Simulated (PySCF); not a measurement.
# Al: spin, charge, geometry and surroundings

Aim: change spin, charge, geometry, field or solvent of Al, one at a time, and compare with the base run.

Method: method and basis as typed in the scripts; program: PySCF 2.14.0.

1 further run of the same task is left out (it didn't finish).

**1. The atom**

Al: 1 atom, charge 0, spin multiplicity 2.

**2. Base script**

input.py

```python
from pyscf import gto, scf, cc

mol = gto.M(
    atom='Al 0 0 0',
    basis='pcseg-1',
    charge=0,
    spin=1,
    verbose=4,
)
mf = scf.ROHF(mol)
mf = mf.density_fit(auxbasis='def2-universal-jkfit')
mf.kernel()
mycc = cc.CCSD(mf)
mycc.kernel()
mf.dip_moment()
print('orbital energies (hartree):', mf.mo_energy[..., max(0, mol.nelec[1]-3):mol.nelec[0]+3].round(4))
```

The run is started by

```bash
> OMP_NUM_THREADS=1 python input.py
```

The log of this run is left out.

It gives: E(SCF) = -241.845030 Eh, 7 cycles, E(CCSD) − E(SCF) = -0.04770 Eh.

**3. PCM, ε = 20.5**

Edit 1 changes solvent: none (gas phase) → PCM, ε = 20.5; step after the SCF: ccsd → analyze.

input.py

```python
from pyscf import gto, scf, solvent

mol = gto.M(
    atom='Al 0 0 0',
    basis='pcseg-1',
    charge=0,
    spin=1,
    verbose=4,
)
mf = scf.ROHF(mol)
mf = mf.density_fit(auxbasis='def2-universal-jkfit')
mf = solvent.PCM(mf)
mf.with_solvent.eps = 20.5
mf.kernel()
mf.analyze()
print('orbital energies (hartree):', mf.mo_energy[..., max(0, mol.nelec[1]-3):mol.nelec[0]+3].round(4))
```

The run is started by

```bash
> OMP_NUM_THREADS=1 python input.py
```

Log:

```text
PySCF version 2.14.0

[INPUT] verbose = 4
[INPUT] num. atoms = 1
[INPUT] num. electrons = 13
[INPUT] charge = 0
[INPUT] spin (= nelec alpha-beta = 2S) = 1
[INPUT] symmetry False subgroup None
[INPUT] Mole.unit = angstrom
[INPUT] Symbol           X                Y                Z      unit          X                Y                Z       unit  Magmom
[INPUT]  1 Al     0.000000000000   0.000000000000   0.000000000000 AA    0.000000000000   0.000000000000   0.000000000000 Bohr   0.0

nuclear repulsion = 0
number of shells = 3
number of NR pGTOs = 44
number of NR cGTOs = 18
basis = pcseg-1
ecp = {}

******** <class 'pyscf.solvent._attach_solvent.PCMDFROHF'> ********
method = PCMDFROHF
initial guess = minao
damping factor = 0
level_shift factor = 0
DIIS = <class 'pyscf.scf.diis.CDIIS'>
diis_start_cycle = 1
diis_space = 8
diis_damp = 0
SCF conv_tol = 1e-09
SCF conv_tol_grad = None
SCF max_cycles = 50
direct_scf = False
num. doubly occ = 6  num. singly occ = 1
******** <class 'pyscf.solvent.pcm.PCM'> (In testing) ********

WARN: PCM is an experimental feature. It is still in testing.
Features and APIs may be changed in the future.

lebedev_order = 29 (302 grids per sphere)
eps = 20.5
frozen = False
Set gradient conv threshold to 3.16228e-05
******** <class 'pyscf.df.df.DF'> ********
auxbasis = def2-universal-jkfit
PCM E_diel = -0.000377179548743967
Solvent Energy = -0.000377179548743967
init E= -241.714956910659

WARN: HOMO 0.0188325070719654 >= LUMO 0.0188325070719622

PCM E_diel = -0.0065425647697511
Solvent Energy = -0.0065425647697511
cycle= 1 E= -241.841318402518  delta_E= -0.126  |g|= 0.0519  |ddm|= 0.726
  HOMO = -0.0708427167711243  LUMO = 0.0356357825717279  gap/eV = 2.89743
PCM E_diel = -0.00551655651118576
Solvent Energy = -0.00551655651118576
cycle= 2 E= -241.849294153667  delta_E= -0.00798  |g|= 0.0174  |ddm|= 0.271
  HOMO = -0.0629402838401654  LUMO = 0.042348732388931  gap/eV = 2.86506
PCM E_diel = -0.00530318008623282
Solvent Energy = -0.00530318008623282
cycle= 3 E= -241.850042921577  delta_E= -0.000749  |g|= 0.00671  |ddm|= 0.0851
  HOMO = -0.0608330818951864  LUMO = 0.0429785764232104  gap/eV = 2.82486
PCM E_diel = -0.00522735843279142
Solvent Energy = -0.00522735843279142
cycle= 4 E= -241.850148710248  delta_E= -0.000106  |g|= 0.00106  |ddm|= 0.0456
  HOMO = -0.0610729500822331  LUMO = 0.0426894837478937  gap/eV = 2.82352
PCM E_diel = -0.00522343617287617
Solvent Energy = -0.00522343617287617
cycle= 5 E= -241.850150198956  delta_E= -1.49e-06  |g|= 3.24e-05  |ddm|= 0.0064
  HOMO = -0.0610946440135309  LUMO = 0.0426893764489646  gap/eV = 2.82411
PCM E_diel = -0.00522278050892666
Solvent Energy = -0.00522278050892666
cycle= 6 E= -241.850150201385  delta_E= -2.43e-09  |g|= 3.99e-06  |ddm|= 0.000225
  HOMO = -0.0610891223771717  LUMO = 0.0426896146754239  gap/eV = 2.82396
PCM E_diel = -0.00522280987633977
Solvent Energy = -0.00522280987633977
cycle= 7 E= -241.850150201491  delta_E= -1.06e-10  |g|= 2.51e-06  |ddm|= 2.58e-05
  HOMO = -0.061089927794147  LUMO = 0.0426895649167483  gap/eV = 2.82398
PCM E_diel = -0.00522279978844467
Solvent Energy = -0.00522279978844467
Extra cycle  E= -241.850150201575  delta_E= -8.48e-11  |g|= 2.47e-06  |ddm|= 1.87e-05
converged SCF energy = -241.850150201575
**** SCF Summaries ****
Total Energy =                        -241.850150201575445
Nuclear Repulsion Energy =               0.000000000000000
One-electron Energy =                 -336.600150032100260
Two-electron Energy =                   94.755222630313270
Two-electron Coulomb Energy =          112.811524986544029
DFT Exchange-Correlation Energy =      -18.056302356230759
HOMO-LUMO gap [eV] =                     2.823983837115947
**** MO energy ****
                Roothaan           | alpha              | beta
MO #1   energy= -58.4554744263877  | -58.457045553618   | -58.4539032991576  occ= 2
MO #2   energy= -4.88659744181749  | -4.88848673628345  | -4.88470814735154  occ= 2
MO #3   energy= -3.20298405606388  | -3.20382103669137  | -3.20214707543638  occ= 2
MO #4   energy= -3.20298403911869  | -3.20382101972594  | -3.20214705851144  occ= 2
MO #5   energy= -3.20168573008683  | -3.21015498601834  | -3.19321647421515  occ= 2
MO #6   energy= -0.374462403691237 | -0.405170561707005 | -0.343754245675466 occ= 2
MO #7   energy= -0.061089927794147 | -0.201411073617184 | 0.0792313734886746 occ= 1
MO #8   energy= 0.0426895649167483 | 0.0359900981297644 | 0.0493890317308581 occ= 0
MO #9   energy= 0.0426913078234716 | 0.0359918344805234 | 0.0493907811664421 occ= 0
MO #10  energy= 0.240145214127627  | 0.231714246651368  | 0.248576181603887  occ= 0
MO #11  energy= 0.269393910667851  | 0.246414354068906  | 0.292373311827349  occ= 0
MO #12  energy= 0.287358469504633  | 0.283449320922012  | 0.291267618099565  occ= 0
MO #13  energy= 0.287359012004155  | 0.283449870023141  | 0.291268153985184  occ= 0
MO #14  energy= 0.803954504863456  | 0.801039175936975  | 0.806869833789936  occ= 0
MO #15  energy= 0.803954848130935  | 0.801039519199968  | 0.806870177061901  occ= 0
MO #16  energy= 0.808198957770249  | 0.788785129500021  | 0.827612786040478  occ= 0
MO #17  energy= 0.808199684600274  | 0.788785858972204  | 0.827613510228343  occ= 0
MO #18  energy= 0.809719386320572  | 0.785041703303971  | 0.834397069337173  occ= 0
 ** Mulliken pop on meta-lowdin orthogonal AOs  **
 ** Mulliken pop  **
pop of  0 Al 1s           2.00000
pop of  0 Al 2s           1.99999
pop of  0 Al 3s           1.99567
pop of  0 Al 4s           0.00428
pop of  0 Al 2px          1.99998
pop of  0 Al 2py          2.00000
pop of  0 Al 2pz          1.99998
pop of  0 Al 3px          0.00018
pop of  0 Al 3py          0.89311
pop of  0 Al 3pz          0.09135
pop of  0 Al 4px          0.00001
pop of  0 Al 4py          0.01395
pop of  0 Al 4pz          0.00143
pop of  0 Al 3dxy         0.00000
pop of  0 Al 3dyz         0.00002
pop of  0 Al 3dz^2        0.00001
pop of  0 Al 3dxz         0.00000
pop of  0 Al 3dx2-y2      0.00004
 ** Mulliken atomic charges  **
charge of    0Al =     -0.00000
Dipole moment(X, Y, Z, Debye): -0.00000,  0.00000,  0.00000
orbital energies (hartree): [-3.203  -3.2017 -0.3745 -0.0611  0.0427  0.0427  0.2401]
```

Wall time 0.77 s (1 thread of Intel Xeon Platinum 8559C, shared host); peak memory 0.12 GiB.

Result: E(SCF) = -241.850150 Eh (-0.1393 eV from the base), 7 cycles.

**4. Sextet**

Edit 2 changes spin (2S): 1 → 5.

Edit input.py of step 2 so:

```diff
@@ -6,3 +6,3 @@
     charge=0,
-    spin=1,
+    spin=5,
     verbose=4,
```

The run is started by

```bash
> OMP_NUM_THREADS=1 python input.py
```

Log:

```text
[... 6 set-up lines left out, the same as in an earlier log ...]
[INPUT] spin (= nelec alpha-beta = 2S) = 5
[... 12 set-up lines left out, the same as in an earlier log ...]
******** <class 'pyscf.df.df_jk.DFROHF'> ********
method = DFROHF
[... 11 set-up lines left out, the same as in an earlier log ...]
num. doubly occ = 4  num. singly occ = 5
[... 3 set-up lines left out, the same as in an earlier log ...]
init E= -241.71457973111
  HOMO = 0.00703202578656624  LUMO = 0.236605259588339  gap/eV = 6.24701
cycle= 1 E= -238.644848033335  delta_E= 3.07  |g|= 0.65  |ddm|= 1.76
  HOMO = -0.311498603385798  LUMO = 0.0723570188979358  gap/eV = 10.44524
cycle= 2 E= -239.014996186492  delta_E= -0.37  |g|= 0.0469  |ddm|= 2.01
  HOMO = -0.109264773388932  LUMO = 0.174589863853909  gap/eV = 7.72408
cycle= 3 E= -239.016128484237  delta_E= -0.00113  |g|= 0.00436  |ddm|= 0.175
  HOMO = -0.10201029494083  LUMO = 0.180621743551124  gap/eV = 7.69081
cycle= 4 E= -239.016141896018  delta_E= -1.34e-05  |g|= 0.000321  |ddm|= 0.018
  HOMO = -0.102077346654083  LUMO = 0.180580193077236  gap/eV = 7.69150
cycle= 5 E= -239.01614200485  delta_E= -1.09e-07  |g|= 4.13e-05  |ddm|= 0.00125
  HOMO = -0.102037237889047  LUMO = 0.180589117469083  gap/eV = 7.69065
cycle= 6 E= -239.016142008329  delta_E= -3.48e-09  |g|= 1.16e-05  |ddm|= 0.000304
  HOMO = -0.102046056948458  LUMO = 0.180586295067997  gap/eV = 7.69082
cycle= 7 E= -239.016142008592  delta_E= -2.62e-10  |g|= 8.65e-07  |ddm|= 6.76e-05
  HOMO = -0.102046533637355  LUMO = 0.180586459807321  gap/eV = 7.69084
Extra cycle  E= -239.016142008592  delta_E= -5.12e-13  |g|= 1.55e-07  |ddm|= 3.01e-06
converged SCF energy = -239.016142008592

WARN: RCCSD method does not support ROHF method. ROHF object is converted to UHF object and UCCSD method is called.

******** <class 'pyscf.cc.dfuccsd.UCCSD'> ********
CC2 = 0
CCSD nocc = (np.int64(9), np.int64(4)), nmo = (18, 18)
max_cycle = 50
direct = 0
conv_tol = 1e-07
conv_tol_normt = 1e-06
diis_space = 6
diis_start_cycle = 0
diis_start_energy_diff = 1e+09
Init t2, MP2 energy = -0.01413790294735
Init E_corr(UCCSD) = -0.014289067604231
cycle = 1  E_corr(UCCSD) = -0.0176836940151483  dE = -0.00339462641  norm(t1,t2) = 0.0218492
cycle = 2  E_corr(UCCSD) = -0.0186072432394353  dE = -0.000923549224  norm(t1,t2) = 0.00692292
cycle = 3  E_corr(UCCSD) = -0.0190122712612119  dE = -0.000405028022  norm(t1,t2) = 0.00322319
cycle = 4  E_corr(UCCSD) = -0.0190749086501213  dE = -6.26373889e-05  norm(t1,t2) = 0.00188861
cycle = 5  E_corr(UCCSD) = -0.019098685728118  dE = -2.3777078e-05  norm(t1,t2) = 0.000751331
cycle = 6  E_corr(UCCSD) = -0.0190980841196281  dE = 6.0160849e-07  norm(t1,t2) = 0.000321011
cycle = 7  E_corr(UCCSD) = -0.0190982707968501  dE = -1.86677222e-07  norm(t1,t2) = 9.31928e-05
cycle = 8  E_corr(UCCSD) = -0.019099111970817  dE = -8.41173967e-07  norm(t1,t2) = 2.88593e-05
cycle = 9  E_corr(UCCSD) = -0.0190992747278998  dE = -1.62757083e-07  norm(t1,t2) = 1.64491e-05
cycle = 10  E_corr(UCCSD) = -0.0190991361791524  dE = 1.38548747e-07  norm(t1,t2) = 1.10128e-05
cycle = 11  E_corr(UCCSD) = -0.0190991071395169  dE = 2.90396355e-08  norm(t1,t2) = 3.95354e-06
cycle = 12  E_corr(UCCSD) = -0.0190991422024321  dE = -3.50629152e-08  norm(t1,t2) = 1.52517e-06
cycle = 13  E_corr(UCCSD) = -0.019099189350561  dE = -4.71481289e-08  norm(t1,t2) = 1.08561e-06
cycle = 14  E_corr(UCCSD) = -0.0190992018469868  dE = -1.24964258e-08  norm(t1,t2) = 5.68492e-07
UCCSD converged
E(UCCSD) = -239.0352412104394  E_corr = -0.01909920184698683
Dipole moment(X, Y, Z, Debye):  0.00000,  0.00000,  0.00000
orbital energies (hartree): [-5.6362 -4.0593 -4.0593 -3.4371 -0.3759 -0.1048 -0.102  -0.102   0.1806
  0.1806  0.1849]
```

Run time: 1.1 s. Hardware: 1 thread of Intel Xeon Platinum 8559C, shared host.

This run: E(SCF) = -239.016142 Eh (+76.9780 eV from the base), 7 cycles, E(CCSD) − E(SCF) = -0.01910 Eh.

This is not the lowest spin state: the same input with spin=1 ends 76.98 eV lower.

**5. Charge +2**

Edit 3 changes charge: 0 → 2.

Edit input.py of step 2 so:

```diff
@@ -5,3 +5,3 @@
     basis='pcseg-1',
-    charge=0,
+    charge=2,
     spin=1,
```

The run is started by

```bash
> OMP_NUM_THREADS=1 python input.py
```

Log, shortened:

```text
[lines on the frontier levels of each cycle are left out]
[... 4 set-up lines left out, the same as in an earlier log ...]
[INPUT] num. electrons = 11
[INPUT] charge = 2
[... 26 set-up lines left out, the same as in an earlier log ...]
num. doubly occ = 5  num. singly occ = 1
[... 3 set-up lines left out, the same as in an earlier log ...]
init E= -241.71457973111
cycle= 1 E= -240.977502485866  delta_E= 0.737  |g|= 0.135  |ddm|=    1
cycle= 2 E= -241.000740594031  delta_E= -0.0232  |g|= 0.0157  |ddm|= 0.757
cycle= 3 E= -241.000986405727  delta_E= -0.000246  |g|= 0.00159  |ddm|= 0.0934
cycle= 4 E= -241.000987478148  delta_E= -1.07e-06  |g|= 3.85e-05  |ddm|= 0.00557
cycle= 5 E= -241.000987479725  delta_E= -1.58e-09  |g|= 2.23e-06  |ddm|= 0.000279
cycle= 6 E= -241.000987479734  delta_E= -8.36e-12  |g|= 1.07e-07  |ddm|= 2.03e-05
Extra cycle  E= -241.000987479734  delta_E= -2.84e-13  |g|= 1.39e-08  |ddm|= 8.72e-07
converged SCF energy = -241.000987479734

WARN: RCCSD method does not support ROHF method. ROHF object is converted to UHF object and UCCSD method is called.

******** <class 'pyscf.cc.dfuccsd.UCCSD'> ********
CC2 = 0
CCSD nocc = (np.int64(6), np.int64(5)), nmo = (18, 18)
max_cycle = 50
direct = 0
conv_tol = 1e-07
conv_tol_normt = 1e-06
diis_space = 6
diis_start_cycle = 0
diis_start_energy_diff = 1e+09
Init t2, MP2 energy = -0.00505625332056144
Init E_corr(UCCSD) = -0.00510200005352807
cycle = 1  E_corr(UCCSD) = -0.00522710383402816  dE = -0.000125103781  norm(t1,t2) = 0.00473809
cycle = 2  E_corr(UCCSD) = -0.0053191738400454  dE = -9.2070006e-05  norm(t1,t2) = 0.000718945
cycle = 3  E_corr(UCCSD) = -0.00533012371818005  dE = -1.09498781e-05  norm(t1,t2) = 0.000145378
cycle = 4  E_corr(UCCSD) = -0.00533131229151351  dE = -1.18857333e-06  norm(t1,t2) = 1.5726e-05
cycle = 5  E_corr(UCCSD) = -0.00533121641603922  dE = 9.58754743e-08  norm(t1,t2) = 3.50961e-06
cycle = 6  E_corr(UCCSD) = -0.00533121664081844  dE = -2.24779219e-10  norm(t1,t2) = 1.01805e-07
UCCSD converged
E(UCCSD) = -241.0063186963747  E_corr = -0.005331216640818436

WARN: System has nonzero charge 2; the dipole moment is origin-dependent.
Location of origin: [0. 0. 0.]

Dipole moment(X, Y, Z, Debye):  0.00000,  0.00000,  0.00000
orbital energies (hartree): [-3.9757 -3.9757 -3.9757 -0.8272 -0.4714 -0.4714 -0.4714]
```

It took 0.87 s on 1 thread of Intel Xeon Platinum 8559C, shared host.

Result: E(SCF) = -241.000987 Eh (+22.9676 eV from the base), 6 cycles, E(CCSD) − E(SCF) = -0.00533 Eh.

**6. Quartet**

Edit 4 changes spin (2S): 1 → 3.

Edit input.py of step 2 so:

```diff
@@ -6,3 +6,3 @@
     charge=0,
-    spin=1,
+    spin=3,
     verbose=4,
```

The run is started by

```bash
> OMP_NUM_THREADS=1 python input.py
```

Log, shortened:

```text
[lines on the frontier levels of each cycle are left out]
[... 6 set-up lines left out, the same as in an earlier log ...]
[INPUT] spin (= nelec alpha-beta = 2S) = 3
[... 25 set-up lines left out, the same as in an earlier log ...]
num. doubly occ = 5  num. singly occ = 3
[... 3 set-up lines left out, the same as in an earlier log ...]
init E= -241.71457973111

cycle= 1 E= -241.705721871754  delta_E= 0.00886  |g|= 0.142  |ddm|= 1.32
cycle= 2 E= -241.760577925374  delta_E= -0.0549  |g|= 0.03  |ddm|= 0.753
cycle= 3 E= -241.761585561797  delta_E= -0.00101  |g|= 0.00418  |ddm|= 0.116
cycle= 4 E= -241.761602983181  delta_E= -1.74e-05  |g|= 0.000264  |ddm|= 0.0124
cycle= 5 E= -241.761603035715  delta_E= -5.25e-08  |g|= 8.85e-06  |ddm|= 0.000454
cycle= 6 E= -241.761603035762  delta_E= -4.67e-11  |g|= 9.16e-07  |ddm|= 3.07e-05
Extra cycle  E= -241.761603035764  delta_E= -2.64e-12  |g|= 1.77e-07  |ddm|= 6.19e-06
converged SCF energy = -241.761603035764

WARN: RCCSD method does not support ROHF method. ROHF object is converted to UHF object and UCCSD method is called.

******** <class 'pyscf.cc.dfuccsd.UCCSD'> ********
CC2 = 0
CCSD nocc = (np.int64(8), np.int64(5)), nmo = (18, 18)
max_cycle = 50
direct = 0
conv_tol = 1e-07
conv_tol_normt = 1e-06
diis_space = 6
diis_start_cycle = 0
diis_start_energy_diff = 1e+09
Init t2, MP2 energy = -0.00954758838764373
Init E_corr(UCCSD) = -0.00957090580228876
cycle = 1  E_corr(UCCSD) = -0.0111271172736031  dE = -0.00155621147  norm(t1,t2) = 0.0194103
cycle = 2  E_corr(UCCSD) = -0.0116924354318771  dE = -0.000565318158  norm(t1,t2) = 0.00692763
cycle = 3  E_corr(UCCSD) = -0.0119607726209181  dE = -0.000268337189  norm(t1,t2) = 0.00265311
cycle = 4  E_corr(UCCSD) = -0.0119598779671752  dE = 8.94653743e-07  norm(t1,t2) = 0.000253747
cycle = 5  E_corr(UCCSD) = -0.0119576715418977  dE = 2.20642528e-06  norm(t1,t2) = 5.74474e-05
cycle = 6  E_corr(UCCSD) = -0.0119581674379736  dE = -4.95896076e-07  norm(t1,t2) = 1.16911e-05
cycle = 7  E_corr(UCCSD) = -0.0119581263799723  dE = 4.10580013e-08  norm(t1,t2) = 1.71571e-06
cycle = 8  E_corr(UCCSD) = -0.0119581199959496  dE = 6.38402277e-09  norm(t1,t2) = 2.90178e-07
UCCSD converged
E(UCCSD) = -241.7735611557604  E_corr = -0.01195811999594958
Dipole moment(X, Y, Z, Debye):  0.00000, -0.00000, -0.00000
orbital energies (hartree): [-3.2548 -3.2523 -3.2523 -0.2697 -0.0635 -0.0635  0.0234  0.2248  0.241 ]
```

It took 0.94 s on 1 thread of Intel Xeon Platinum 8559C, shared host.

Result: E(SCF) = -241.761603 Eh (+2.2702 eV from the base), 6 cycles, E(CCSD) − E(SCF) = -0.01196 Eh.

This is not the lowest spin state: the same input with spin=1 ends 2.27 eV lower.

**7. Electric field -0.01 a.u.**

Edit 5 changes electric field: none → -0.01 a.u.

Edit input.py of step 2 so:

```diff
@@ -11,2 +11,7 @@
 mf = mf.density_fit(auxbasis='def2-universal-jkfit')
+field = -0.01  # electric field along z, atomic units
+h = mf.get_hcore() + field*mol.intor('int1e_r')[2]
+mf.get_hcore = lambda *args: h
+e_nuc = mol.energy_nuc() - field*mol.atom_charges() @ mol.atom_coords()[:, 2]
+mf.energy_nuc = lambda *args: e_nuc
 mf.kernel()
```

The run is started by

```bash
> OMP_NUM_THREADS=1 python input.py
```

Log, shortened:

```text
[lines on the frontier levels of each cycle are left out]
[... 36 set-up lines left out, the same as in an earlier log ...]
init E= -241.71457973111

cycle= 1 E= -241.837152799473  delta_E= -0.123  |g|= 0.0548  |ddm|= 0.758
cycle= 2 E= -241.846164118638  delta_E= -0.00901  |g|= 0.0183  |ddm|= 0.298
cycle= 3 E= -241.847041594414  delta_E= -0.000877  |g|= 0.00781  |ddm|= 0.0927
cycle= 4 E= -241.847222067771  delta_E= -0.00018  |g|= 0.0019  |ddm|= 0.0558
cycle= 5 E= -241.847233679714  delta_E= -1.16e-05  |g|= 0.000538  |ddm|= 0.0108
cycle= 6 E= -241.847234833832  delta_E= -1.15e-06  |g|= 5.26e-05  |ddm|= 0.00274
cycle= 7 E= -241.8472348423  delta_E= -8.47e-09  |g|= 6.37e-06  |ddm|= 0.000289
cycle= 8 E= -241.847234842408  delta_E= -1.08e-10  |g|= 6.92e-07  |ddm|= 4.35e-05
Extra cycle  E= -241.847234842409  delta_E= -7.96e-13  |g|= 1.95e-07  |ddm|= 3.59e-06
converged SCF energy = -241.847234842409

WARN: RCCSD method does not support ROHF method. ROHF object is converted to UHF object and UCCSD method is called.

******** <class 'pyscf.cc.dfuccsd.UCCSD'> ********
CC2 = 0
CCSD nocc = (np.int64(7), np.int64(6)), nmo = (18, 18)
max_cycle = 50
direct = 0
conv_tol = 1e-07
conv_tol_normt = 1e-06
diis_space = 6
diis_start_cycle = 0
diis_start_energy_diff = 1e+09
Init t2, MP2 energy = -0.0332261264057765
Init E_corr(UCCSD) = -0.0342331052397444
cycle = 1  E_corr(UCCSD) = -0.0424452393812623  dE = -0.00821213414  norm(t1,t2) = 0.0548572
cycle = 2  E_corr(UCCSD) = -0.0453246643810241  dE = -0.002879425  norm(t1,t2) = 0.0240316
cycle = 3  E_corr(UCCSD) = -0.0474025958533588  dE = -0.00207793147  norm(t1,t2) = 0.0114827
cycle = 4  E_corr(UCCSD) = -0.0474042588837281  dE = -1.66303037e-06  norm(t1,t2) = 0.00152898
cycle = 5  E_corr(UCCSD) = -0.0474131189711091  dE = -8.86008738e-06  norm(t1,t2) = 0.00042862
cycle = 6  E_corr(UCCSD) = -0.0474121205196775  dE = 9.98451432e-07  norm(t1,t2) = 0.000172888
cycle = 7  E_corr(UCCSD) = -0.0474098544574591  dE = 2.26606222e-06  norm(t1,t2) = 5.24996e-05
cycle = 8  E_corr(UCCSD) = -0.0474106893962617  dE = -8.34938803e-07  norm(t1,t2) = 1.44915e-05
cycle = 9  E_corr(UCCSD) = -0.0474108350598295  dE = -1.45663568e-07  norm(t1,t2) = 4.47923e-06
cycle = 10  E_corr(UCCSD) = -0.0474107347584903  dE = 1.00301339e-07  norm(t1,t2) = 1.49777e-06
cycle = 11  E_corr(UCCSD) = -0.047410712257483  dE = 2.25010073e-08  norm(t1,t2) = 2.36141e-07
UCCSD converged
E(UCCSD) = -241.8946455546663  E_corr = -0.04741071225748301
Dipole moment(X, Y, Z, Debye): -0.00000, -0.00000, -1.11683
orbital energies (hartree): [-3.2201 -3.2184 -0.3925 -0.0697  0.0216  0.0216  0.2199]
```

Run time: 1.1 s. Hardware: 1 thread of Intel Xeon Platinum 8559C, shared host.

Result: E(SCF) = -241.847235 Eh (-0.0600 eV from the base), 8 cycles, E(CCSD) − E(SCF) = -0.04741 Eh.

**8. All runs together**

```tsv
run	E(SCF) (hartree)	from base (eV)	cycles	after the SCF
base	-241.845030	0	7	CCSD correlation -1.298 eV
PCM, ε = 20.5	-241.850150	-0.1393	7	n/a
sextet	-239.016142	+76.9780	7	CCSD correlation -0.520 eV
charge +2	-241.000987	+22.9676	6	CCSD correlation -0.145 eV
quartet	-241.761603	+2.2702	6	CCSD correlation -0.325 eV
electric field -0.01 a.u.	-241.847235	-0.0600	8	CCSD correlation -1.290 eV
```

In words: The largest comparable shift of the SCF energy, +76.978 eV, comes with the run “sextet”. A continuum solvent with ε = 20.5 lowers the energy by 0.139 eV. The sextet solution found lies 76.98 eV above the base doublet at this geometry and level. The quartet solution found lies 2.27 eV above the base doublet at this geometry and level.
